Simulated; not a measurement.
# N on a two-dimensional sheet of GaO of the M2X2 type: a line through a two-coordinate scan, part 2 of 4

Aim: follow the energy of N on a two-dimensional sheet of GaO of the M2X2 type (4 atoms of substrate and one adsorbate in a 1 × 1 cell) along one coordinate, position of N5 along the long diagonal of the hexagonal surface cell, from above O3, with the other held at height of N5 above the plane of O3 = 1.93 Å.

DFT PBE+D3(BJ), scalar-relativistic, plane waves, PAW. Earlier steps stand in the parts before.

### Step 6. Grid point (1.78 Å, 1.93 Å)

Contents of input.yaml:

```yaml
crystal:
  lattice:
    - [3.0831937145, 0.0, 0.0]
    - [-1.5415968572, 2.6701240815, 0.0]
    - [0.0, 0.0, 20.9706664924]
  atoms:
    - { symbol: Ga, position: [0.0, 0.0, 0.3448307278] }
    - { symbol: Ga, position: [0.0, 0.0, 0.2259983633] }
    - { symbol: O, position: [0.3333333333, 0.6666666667, 0.3800864648] }
    - { symbol: O, position: [0.3333333333, 0.6666666667, 0.1907426262] }
    - { symbol: "N", position: [0.6666666667, 0.3333333333, 0.472119782], spin: 3.0 }
basis:
  ecutwfc: 420
kpoints:
  mp_grid: { grid: [9, 9, 1] }
hamiltonian:
  xc: pbe
  pseudopotentials: { kind: paw, paw: { folder: soft_1 } }
  dispersion: d3bj
scf:
  occupations: { method: gaussian, width: 0.05 }
output:
  forces: true
  eigenvalues: true
  populations: true
magnetization:
  spin_polarized: true
efield:
  axis: 3
  dipole_correction: true
  ramp_width: 0.04
```

On the command line:

```
> dft run input.yaml --threads 1 --pin off --max-ram 3072MiB --backend cpu --events-out ev --progress --plain --runs-dir out
```

Output:

```text
Warning: RAYON_NUM_THREADS=1 ignored (pool sized by the plan → 1); use --threads N
Engine: dft, aarch64-unknown-linux-gnu
Pseudopotentials: kind: paw
Pseudopotential: Ga, paw, valence charge 13, recommended cutoff 420 eV (normal), <dir>
Pseudopotential: O, paw, valence charge 6, recommended cutoff 420 eV (normal), <dir>
Pseudopotential: N, paw, valence charge 5, recommended cutoff 420 eV (normal), <dir>
Functional definition: PBE
  parameter kappa = 0.804
  parameter beta = 0.06672455060314922
  exchange = pbe_x(kappa = kappa, mu = beta*pi^2/3)
  correlation = pbe_c(beta = beta)
Crystal: 5 atoms, lattice volume = 172.641 Å³
Basis set: ecut = 420 eV, 3371 PW (Γ), exchange–correlation on 48×48×288 points (8 copies of the dense FFT grid, shifted against one another)
Bands: 28, of which v1, the nominal top of the filled ones, is band 22 counted from 1 (21 counted from 0)
Symmetry: 6 space group operations
k-points: 12 of 81 (time reversal used)
Non-local potential: Ga, projectors of the file, l = 0: 2, l = 1: 2, l = 2: 3, l = 3: 1
Non-local potential: O, projectors of the file, l = 0: 2, l = 1: 2, l = 2: 1
Non-local potential: N, projectors of the file, l = 0: 2, l = 1: 2, l = 2: 1
PAW form: soft (Blöchl's): semilocal exchange-correlation on the pseudo side does not see the compensation charge
PAW one-centre angular grid: Ga, 590 points (default); XC on 64 Gauss nodes
PAW one-centre angular grid: O, 110 points (default); XC on 64 Gauss nodes
PAW one-centre angular grid: N, 110 points (default); XC on 64 Gauss nodes
Starting moments: Σ|m| = 3 μB on 1 of 5 sites
Initial wavefunctions: pseudopotential atomic-orbital guess
Functional: x = pbe(κ = 0.804, μ = 0.2195149727645171), c = pbe(β = 0.06672455060314922)
SCF iter   1: F=—  HF=-9083.810105 eV  |F-HF|=—  |Δ(HF+E_count)|=         —  Δρ=4.28e-2 (↑4.28e-2 ↓4.07e-2)  dr2=1.21e1  dr2_m=1.74e-2  M=3.000 μB ∫|m|=3.003 μB  β_m=0.30  ethr=3.10e-3  p=-0.000 e·Å  D=-1.92e-6 V/Å  ΔV_dip=0.00 eV  dr2_dipole=4.68e-4  V_vac-E_F(+/−)=7.54/7.54 eV  ⟨swp⟩=7.5  Hψ=3088  notcnv=0
efield: sawtooth ramp at fractional position 0.8114 (placed from the atoms, in the widest stretch of the axis that holds none; the zero of the levels goes with the place), width 0.0400; the density the first Hamiltonian is built on has a dipole p = -0.000 e·Å; the dipole correction subtracts the counter field D = -1.92e-6 V/Å, which shifts the + side's vacuum level by +0.00 eV against the − side's; the planar-averaged density in the ramp window peaks in size at 3.5e-6 e/Å³
preconditioner: auto → none  [insulator: Δε(μ)=1.138 eV  Ē_g=15.423 eV  σ=0.050 eV  W_gap=1.00  n_scr=14 (ndim 8)  ℏωp=18.5 eV  f_vac=0.586  D(μ)=0.00/eV (n_scr^D=0)  ε∞_Penn≈2.4]
SCF iter   2: F=—  HF=-9080.951775 eV  |F-HF|=—  |Δ(HF+E_count)|=    2.86e0  Δρ=1.54e-2 (↑1.50e-2 ↓1.54e-2)  dr2=8.68e-1  dr2_m=9.89e-3  M=3.000 μB ∫|m|=3.003 μB  β_m=0.30  ethr=3.10e-3  p=0.009 e·Å  D=9.40e-3 V/Å  ΔV_dip=-0.20 eV  dr2_dipole=1.19e-3  V_vac-E_F(+/−)=7.04/7.24 eV  ⟨swp⟩=3.0  Hψ=1656  notcnv=0  defer=47  κ⁻¹=1.0e0(r=1)
SCF iter   3: F=—  HF=-9080.845630 eV  |F-HF|=—  |Δ(HF+E_count)|=   1.06e-1  Δρ=9.60e-3 (↑9.60e-3 ↓9.58e-3)  dr2=2.82e-1  dr2_m=5.94e-3  M=3.000 μB ∫|m|=3.003 μB  β_m=0.30  ethr=2.02e-3  p=-0.004 e·Å  D=-4.31e-3 V/Å  ΔV_dip=0.09 eV  dr2_dipole=7.42e-4  V_vac-E_F(+/−)=6.77/6.68 eV  ⟨swp⟩=2.3  Hψ=978  notcnv=0  defer=52  κ⁻¹=1.4e-2(r=2)
SCF iter   4: F=—  HF=-9080.837909 eV  |F-HF|=—  |Δ(HF+E_count)|=   7.72e-3  Δρ=4.78e-3 (↑4.38e-3 ↓4.78e-3)  dr2=4.23e-2  dr2_m=3.47e-3  M=3.000 μB ∫|m|=3.004 μB  β_m=0.30  ethr=6.56e-4  p=-0.025 e·Å  D=-2.66e-2 V/Å  ΔV_dip=0.56 eV  dr2_dipole=1.54e-4  V_vac-E_F(+/−)=6.72/6.16 eV  ⟨swp⟩=2.5  Hψ=1003  notcnv=0  defer=52  κ⁻¹=2.3e-3(r=3)
SCF iter   5: F=—  HF=-9080.846876 eV  |F-HF|=—  |Δ(HF+E_count)|=   8.97e-3  Δρ=1.75e-3 (↑1.75e-3 ↓1.64e-3)  dr2=6.68e-3  dr2_m=2.02e-3  M=3.000 μB ∫|m|=3.004 μB  β_m=0.30  ethr=9.84e-5  p=-0.020 e·Å  D=-2.14e-2 V/Å  ΔV_dip=0.45 eV  dr2_dipole=7.06e-4  V_vac-E_F(+/−)=6.64/6.19 eV  ⟨swp⟩=2.5  Hψ=1063  notcnv=0  defer=52  κ⁻¹=8.0e-4(r=4)
SCF iter   6: F=—  HF=-9080.849735 eV  |F-HF|=—  |Δ(HF+E_count)|=   2.86e-3  Δρ=1.15e-3 (↑1.03e-3 ↓1.15e-3)  dr2=3.88e-3  dr2_m=1.04e-3  M=3.000 μB ∫|m|=3.005 μB  β_m=0.30  ethr=1.55e-5  p=-0.030 e·Å  D=-3.11e-2 V/Å  ΔV_dip=0.65 eV  dr2_dipole=6.62e-4  V_vac-E_F(+/−)=6.70/6.05 eV  ⟨swp⟩=1.8  Hψ=871  notcnv=0  defer=52  κ⁻¹=3.0e-4(r=5)
SCF iter   7: F=—  HF=-9080.850719 eV  |F-HF|=—  |Δ(HF+E_count)|=   9.83e-4  Δρ=6.75e-4 (↑6.75e-4 ↓6.73e-4)  dr2=2.45e-4  dr2_m=6.01e-4  M=3.000 μB ∫|m|=3.005 μB  β_m=1.20  ethr=9.03e-6  p=-0.026 e·Å  D=-2.68e-2 V/Å  ΔV_dip=0.56 eV  dr2_dipole=7.61e-6  V_vac-E_F(+/−)=6.68/6.12 eV  ⟨swp⟩=1.9  Hψ=731  notcnv=0  defer=52
Mixer restart at iter 7: flushing history
spin-set hold released at iteration 7 (site moments contracting): the magnetisation degrees of freedom join the quasi-Newton model from the next iteration; the mixer history was flushed
SCF iter   8: F=—  HF=-9080.851538 eV  |F-HF|=—  |Δ(HF+E_count)|=   8.20e-4  Δρ=2.06e-4 (↑1.97e-4 ↓2.06e-4)  dr2=1.23e-4  dr2_m=5.67e-6  M=3.000 μB ∫|m|=3.006 μB  β_m=1.20  ethr=5.71e-7  p=-0.027 e·Å  D=-2.80e-2 V/Å  ΔV_dip=0.59 eV  dr2_dipole=7.40e-8  V_vac-E_F(+/−)=6.69/6.10 eV  ⟨swp⟩=2.2  Hψ=1167  notcnv=0  defer=52  κ⁻¹=1.0e0(r=1)
density mixer auto → broyden: gapped, with few screened modes (density of states about μ 0.21 of a free-electron gas's, 14 screened modes)
SCF iter   9: F=—  HF=-9080.851686 eV  |F-HF|=—  |Δ(HF+E_count)|=   1.48e-4  Δρ=1.38e-4 (↑1.38e-4 ↓1.30e-4)  dr2=6.06e-5  dr2_m=3.64e-7  M=3.000 μB ∫|m|=3.006 μB  β_m=1.20  ethr=2.86e-7  p=-0.027 e·Å  D=-2.81e-2 V/Å  ΔV_dip=0.59 eV  dr2_dipole=5.70e-6  V_vac-E_F(+/−)=6.69/6.10 eV  ⟨swp⟩=2.1  Hψ=759  notcnv=0  defer=52  κ⁻¹=1.1e-1(r=2)
SCF iter  10: F=—  HF=-9080.851829 eV  |F-HF|=—  |Δ(HF+E_count)|=   1.43e-4  Δρ=9.37e-5 (↑9.35e-5 ↓9.37e-5)  dr2=4.11e-5  dr2_m=1.24e-7  M=3.000 μB ∫|m|=3.007 μB  β_m=1.20  ethr=1.41e-7  p=-0.028 e·Å  D=-2.91e-2 V/Å  ΔV_dip=0.61 eV  dr2_dipole=5.23e-6  V_vac-E_F(+/−)=6.70/6.09 eV  ⟨swp⟩=1.8  Hψ=735  notcnv=0  defer=52  κ⁻¹=4.0e-2(r=3)
SCF iter  11: F=—  HF=-9080.851893 eV  |F-HF|=—  |Δ(HF+E_count)|=   6.36e-5  Δρ=4.07e-5 (↑4.07e-5 ↓4.06e-5)  dr2=4.31e-6  dr2_m=9.25e-8  M=3.000 μB ∫|m|=3.007 μB  β_m=1.20  ethr=9.56e-8  p=-0.027 e·Å  D=-2.88e-2 V/Å  ΔV_dip=0.60 eV  dr2_dipole=4.31e-8  V_vac-E_F(+/−)=6.70/6.10 eV  ⟨swp⟩=2.1  Hψ=866  notcnv=0  defer=52  κ⁻¹=7.6e-3(r=4)
SCF iter  12: F=—  HF=-9080.851911 eV  |F-HF|=—  |Δ(HF+E_count)|=   1.78e-5  Δρ=1.38e-5 (↑1.35e-5 ↓1.38e-5)  dr2=6.03e-7  dr2_m=1.64e-8  M=3.000 μB ∫|m|=3.007 μB  β_m=1.20  ethr=1.00e-8  p=-0.027 e·Å  D=-2.88e-2 V/Å  ΔV_dip=0.60 eV  dr2_dipole=1.97e-9  V_vac-E_F(+/−)=6.70/6.09 eV  ⟨swp⟩=2.0  Hψ=1016  notcnv=0  defer=52  κ⁻¹=7.5e-4(r=5)
SCF iter  13: F=—  HF=-9080.851913 eV  |F-HF|=—  |Δ(HF+E_count)|=   2.04e-6  Δρ=4.47e-6 (↑4.00e-6 ↓4.47e-6)  dr2=6.67e-8  dr2_m=1.30e-9  M=3.000 μB ∫|m|=3.007 μB  β_m=1.20  ethr=2.33e-10  p=-0.027 e·Å  D=-2.88e-2 V/Å  ΔV_dip=0.60 eV  dr2_dipole=3.61e-10  V_vac-E_F(+/−)=6.70/6.09 eV  ⟨swp⟩=10.4  Hψ=3700  notcnv=0  κ⁻¹=1.8e-4(r=6)
SCF iter  14: F=-9080.851913 eV  HF=-9080.851913 eV  |F-HF|=5.60e-8  |Δ(HF+E_count)|=   2.26e-7  Δρ=1.97e-6 (↑1.86e-6 ↓1.97e-6)  dr2=1.30e-8  dr2_m=2.10e-10  M=3.000 μB ∫|m|=3.007 μB  ethr=1.55e-10  p=-0.027 e·Å  D=-2.88e-2 V/Å  ΔV_dip=0.60 eV  dr2_dipole=1.14e-10  V_vac-E_F(+/−)=6.70/6.09 eV  ⟨swp⟩=4.8  Hψ=2239  notcnv=0
SCF 1 converged in 14 iterations: F = -9080.851913 eV  dr2 = 1.30e-8
this state was not tested for a lower state beside it, because the mixer in use, unlike msr1, does not test its closes by its own steps (another_mixer; see scf.mixing.algorithm and scf.lower_state_search)
SCF converged after 14 iterations
Magnetization: 3.0000 μB (23.0000 up, 20.0000 down)
Absolute magnetization: 3.0058 μB (∫|ρ↑−ρ↓|, with the PAW one-centre terms)
Spin contamination: 0.0033 ħ² per cell (⟨S²⟩ above its minimum at these occupations)
Per-site moments (μB) at R_I (Å): [(0.003418174174688116, 0.7950997862758568), (0.0028035705628456976, 0.7950997866076598), (0.0650646034978964, 0.7950997862758568), (0.010068085119425755, 0.7950997866076598), (2.5648020032430865, 1.0830457925882828)]
Free energy (F): -9080.851913 eV
Harris-Foulkes:  -9080.851913 eV  (|F-HF|=5.60e-8)
Internal energy: -9080.851913 eV  (E = F + TS)
E sigma→0 (E₀):  -9080.851913 eV
Fermi energy:    -1.377071 eV
Dipole field:    D = -0.028796 V/Å  (p = -0.027474 e·Å, saw-weighted, corrected)
Work function:   Φ+ = 6.6983 eV   Φ− = 6.0944 eV
Levels:          The Fermi level and band energies are counted from a zero that moves with the ramp; work functions are not
--- Per-component energies (eV) ---
  E_band       = -507.707684
  E_kinetic    = 677.527802
  E_local      = -36566.083521  (includes V_loc(G=0)·N_el)
  E_nonlocal   = -37.749753
  E_hartree    = 18357.377862
  E_xc         = -324.198925
  E_vxc        = -363.259112  (∫ρ·V_xc dr)
  E_paw        = -4442.553338  (= ΣΔE_a)
  E_vpaw       = -932.275232  (= ΣTr[D̂ρ^β])
  E_aug_tail   = 0.001862  (compensation charges beyond the density's cutoff)
  E_efield     = 0.000396  (sawtooth field / dipole correction)
  E_vefield    = -0.630373  (∫n·V_field dr)
  E_ewald      = 13255.524768
  E_disp       = -0.699066  (pairwise vdW)
  E_smearing   = -0.000000  (= −TS)
  E_closure    = 0.000000  (closes the sum)
  Σ components = -9080.851913   (vs F -9080.851913, Δ=0.00e0)
--- Forces (eV/Å), atoms counted from 1 ---
  atom   1  Ga    -0.00000000    -0.00000000     0.02451212
  atom   2  Ga    -0.00000000    -0.00000000    -0.02442926
  atom   3  O      0.00000000    -0.00000000    -0.53792011
  atom   4  O      0.00000000     0.00000000     0.01251061
  atom   5  N     -0.00000000     0.00000000     0.52530337
  max |Σ_I F_I| component: 2.33e-5 eV/Å
--- Band table (eV; the first three rows and the last of 24) ---
  k-point 0 ↑: bands = ["-21.0581", "-20.8912", "-15.9496", "-15.9496", "-15.9055", "-15.9055", "-15.8642", "-15.6758", "-15.6758", "-15.5380", "-15.5380", "-15.5107", "-15.0221", "-8.9243", "-5.7221", "-4.3338", "-4.3338", "-4.2047", "-4.2047", "-3.8074", "-2.2996", "-1.9247", "-1.9247", "-0.1831", "2.5707", "4.5056", "4.8833", "5.6764"]
  k-point 1 ↑: bands = ["-20.9864", "-20.8247", "-15.9441", "-15.9245", "-15.8847", "-15.8793", "-15.8291", "-15.6862", "-15.6765", "-15.5657", "-15.5406", "-15.4548", "-14.9600", "-8.7696", "-5.7466", "-5.0728", "-4.7884", "-4.4729", "-4.3346", "-3.4152", "-2.4024", "-1.9952", "-1.9697", "0.3396", "3.0439", "4.7565", "5.1255", "5.9155"]
  k-point 2 ↑: bands = ["-20.8048", "-20.6570", "-15.9159", "-15.8670", "-15.8170", "-15.8139", "-15.7720", "-15.6705", "-15.6643", "-15.5780", "-15.5453", "-15.3586", "-14.7937", "-8.4701", "-6.5751", "-5.9414", "-5.1669", "-4.8114", "-4.6519", "-3.1461", "-2.9034", "-2.0859", "-2.0064", "1.3951", "3.5965", "4.9098", "5.4908", "5.8496"]
  k-point 11 ↓: bands = ["-20.2995", "-20.2555", "-15.8767", "-15.8103", "-15.7548", "-15.7186", "-15.6806", "-15.6389", "-15.5988", "-15.4322", "-15.0171", "-14.9255", "-9.9184", "-8.6317", "-8.0648", "-7.2054", "-6.8243", "-4.8682", "-4.4069", "-2.3270", "0.4623", "0.6973", "1.1647", "1.7337", "3.4974", "4.4445", "5.6833", "7.1083"]
--- Löwdin populations: 5 sites ---
  site symbol       q [e]    m [muB]
     0     Ga     12.3581     0.0104
     1     Ga     12.2891     0.0124
     2      O      6.6058     0.0618
     3      O      6.6451     0.0114
     4      N      4.9949     2.9018
  spilling = 0.002489 (of n_electrons = 43.000000)
```

Run time: 18 s. Hardware: 1 thread of Arm Neoverse V1, shared host; peak memory 0.41 GiB.

This gives gap on the mesh 1.09 eV; ionisation potential 7.25 eV (top face), 6.64 eV (bottom face); electron affinity 6.15 eV (top face), 5.55 eV (bottom face); dipole along +c -0.027 e·Å per cell.

### Step 7. Grid point (2.37 Å, 1.93 Å)

Changes to input.yaml since step 6:

```diff
@@ -10,3 +10,3 @@
     - { symbol: O, position: [0.3333333333, 0.6666666667, 0.1907426262] }
-    - { symbol: "N", position: [0.6666666667, 0.3333333333, 0.472119782], spin: 3.0 }
+    - { symbol: "N", position: [0.7777777778, 0.2222222222, 0.472119782], spin: 3.0 }
 basis:
```

On the command line:

```
> dft run input.yaml --threads 1 --pin off --max-ram 3072MiB --backend cpu --events-out ev --progress --plain --runs-dir out
```

Output, shortened:

```text
[...]
this state was not tested for a lower state beside it, because the mixer in use, unlike msr1, does not test its closes by its own steps (another_mixer; see scf.mixing.algorithm and scf.lower_state_search)
SCF converged after 14 iterations
Magnetization: 3.0000 μB (23.0000 up, 20.0000 down)
Absolute magnetization: 3.0068 μB (∫|ρ↑−ρ↓|, with the PAW one-centre terms)
[...]
  atom   4  O      0.00134623    -0.00077724     0.01425247
  atom   5  N     -0.05100921     0.02945018     0.65009240
[...]
--- Band table (eV; the first three rows and the last of 50) ---
[...]
--- Löwdin populations: 5 sites ---
  site symbol       q [e]    m [muB]
     0     Ga     12.3610     0.0104
     1     Ga     12.2884     0.0149
     2      O      6.6015     0.0701
     3      O      6.6451     0.0129
     4      N      4.9969     2.8887
  spilling = 0.002494 (of n_electrons = 43.000000)
```

It took 35 s on 1 thread of Arm Neoverse V1, shared host; peak memory 0.46 GiB.

From the log: gap on the mesh 0.93 eV; ionisation potential 7.17 eV (top face), 6.48 eV (bottom face); electron affinity 6.23 eV (top face), 5.55 eV (bottom face); dipole along +c -0.031 e·Å per cell.

### Step 8. The run at (2.97 Å, 1.93 Å)

Changes to input.yaml since step 7:

```diff
@@ -10,3 +10,3 @@
     - { symbol: O, position: [0.3333333333, 0.6666666667, 0.1907426262] }
-    - { symbol: "N", position: [0.7777777778, 0.2222222222, 0.472119782], spin: 3.0 }
+    - { symbol: "N", position: [0.8888888889, 0.1111111111, 0.472119782], spin: 3.0 }
 basis:
```

On the command line:

```
> dft run input.yaml --threads 1 --pin off --max-ram 3072MiB --backend cpu --events-out ev --progress --plain --runs-dir out
```

Output, shortened:

```text
[...]
this state was not tested for a lower state beside it, because the mixer in use, unlike msr1, does not test its closes by its own steps (another_mixer; see scf.mixing.algorithm and scf.lower_state_search)
SCF converged after 14 iterations
Magnetization: 3.0000 μB (23.0000 up, 20.0000 down)
Absolute magnetization: 3.0072 μB (∫|ρ↑−ρ↓|, with the PAW one-centre terms)
[...]
  atom   4  O      0.00051166    -0.00029541     0.01488642
  atom   5  N      0.07159856    -0.04133745     0.63981429
[...]
--- Band table (eV; the first three rows and the last of 50) ---
[...]
--- Löwdin populations: 5 sites ---
  site symbol       q [e]    m [muB]
     0     Ga     12.3676     0.0082
     1     Ga     12.2874     0.0160
     2      O      6.6003     0.0828
     3      O      6.6451     0.0135
     4      N      4.9920     2.8759
  spilling = 0.002506 (of n_electrons = 43.000000)
```

Run time: 35 s. Hardware: 1 thread of Arm Neoverse V1, shared host; peak memory 0.46 GiB.

This gives gap on the mesh 0.92 eV; ionisation potential 7.15 eV (top face), 6.53 eV (bottom face); electron affinity 6.24 eV (top face), 5.61 eV (bottom face); dipole along +c -0.028 e·Å per cell.

[end of part 2 of 4]
